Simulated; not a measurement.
# Co3Si8Ni: what a guessed cell relaxes into, part 4 of 4

Aim: relax a trial structure of Co3Si8Ni and see where it ends.

DFT PBE, scalar-relativistic, plane waves, PAW. The steps go on from the part before.

### Step 5. Changed: xc rpbe, ecutwfc left out

input.yaml

```yaml
crystal:
  lattice:
    - [3.7950918729, 0.0, 0.0]
    - [0.0, 3.7950918729, 0.0]
    - [0.0, 0.0, 10.7567546839]
  atoms:
    - { symbol: Co, position: [0.0, 0.0, 0.7512992902] }
    - { symbol: Co, position: [0.0, 0.0, 0.2487007098] }
    - { symbol: Co, position: [0.5, 0.5, 0.5] }
    - { symbol: Si, position: [0.0, 0.5, 0.8719499799] }
    - { symbol: Si, position: [0.5, 0.0, 0.1280500201] }
    - { symbol: Si, position: [0.0, 0.5, 0.3757929989] }
    - { symbol: Si, position: [0.5, 0.0, 0.6242070011] }
    - { symbol: Si, position: [0.0, 0.5, 0.1280500201] }
    - { symbol: Si, position: [0.5, 0.0, 0.3757929989] }
    - { symbol: Si, position: [0.0, 0.5, 0.6242070011] }
    - { symbol: Si, position: [0.5, 0.0, 0.8719499799] }
    - { symbol: Ni, position: [0.5, 0.5, 0.0] }
kpoints:
  mp_grid: { grid: [10, 10, 4] }
hamiltonian:
  xc: rpbe
scf:
  occupations: { method: gaussian, width: 0.1 }
output:
  forces: true
  eigenvalues: true
  stress: true
```

Run with:

```
dft run input.yaml --threads 1 --pin off --max-ram 2560MiB --backend cpu --events-out ev --progress --plain --runs-dir out
```

Output, shortened:

```text
Warning: RAYON_NUM_THREADS=1 ignored (pool sized by the plan → 1); use --threads N
[...]
Pseudopotentials: kind: paw
Pseudopotential: Co, paw, valence charge 17, recommended cutoff 420 eV (normal), Co.paw
Pseudopotential: Si, paw, valence charge 4, recommended cutoff 420 eV (normal), Si.paw
Pseudopotential: Ni, paw, valence charge 18, recommended cutoff 420 eV (normal), Ni.paw
Functional definition: RPBE
[...]
Crystal: 12 atoms, lattice volume = 154.927 Å³
[...]
  atom   5  Si    -0.00000000     0.00000000    -0.00235044
  atom   6  Si     0.00000000     0.00000000    -0.00379177
  atom   7  Si     0.00000000     0.00000000     0.00379177
  atom   8  Si     0.00000000     0.00000000    -0.00235044
[...]
--- Stress (GPa, compression-positive) ---
        2.923705       0.000000       0.000000
        0.000000       2.923705       0.000000
        0.000000       0.000000       2.951721
  P = ⅓ Tr σ = 2.9330 GPa (29.330 kbar)
--- Band table (eV; the first three rows and the last of 63) ---
[...]
```

Wall time 90 s (1 thread of Intel Xeon at 2.50GHz (Skylake/Cascade Lake), shared host); peak memory 0.73 GiB.

| run | ending | energy change | pressure (GPa) | gap (eV) | force (eV/Å) | cycles | time |
| --- | --- | --- | --- | --- | --- | --- | --- |
| step 4 | converged | - | 0.0 | 0.00 | 0.00 | - | 7 min |
| variant | converged | not comparable | 2.9 | 0.00 | 0.01 | 9 | 90 s |

A change of functional puts the total energy on another scale; the pressure goes from 0.0 to 2.9 GPa. At this fixed cell a higher pressure means that this functional prefers a larger volume than the reference.

### Step 6. What came out

What follows sums up all 4 parts. Changes of volume or cell count from the first structure of part 1.

| quantity | value |
| --- | --- |
| symmetry at the end (tolerance 0.05 Å) | space group P4/mmm (No. 123) |
| conventional cell | a = 3.795 Å, b = 3.795 Å, c = 10.757 Å, α = 90.00°, β = 90.00°, γ = 90.00° |
| volume | 12.91 Å³/atom |
| energy over the elements | -0.46 eV/atom |
| gap on the mesh | none (metal) |

What this shows: The space group P4/mmm (No. 123) is kept, and the volume per atom shrinks by 5.0 % from the first guess. A negative formation energy is needed for stability but isn't enough; other structures and compounds were not set against it here. No finished test with a distortion of lower symmetry is shown, so the end may be a saddle point. A spin-polarised run here lost its starting moments, which speaks against magnetism, though one start doesn't rule it out. Other magnetic orders were not searched.
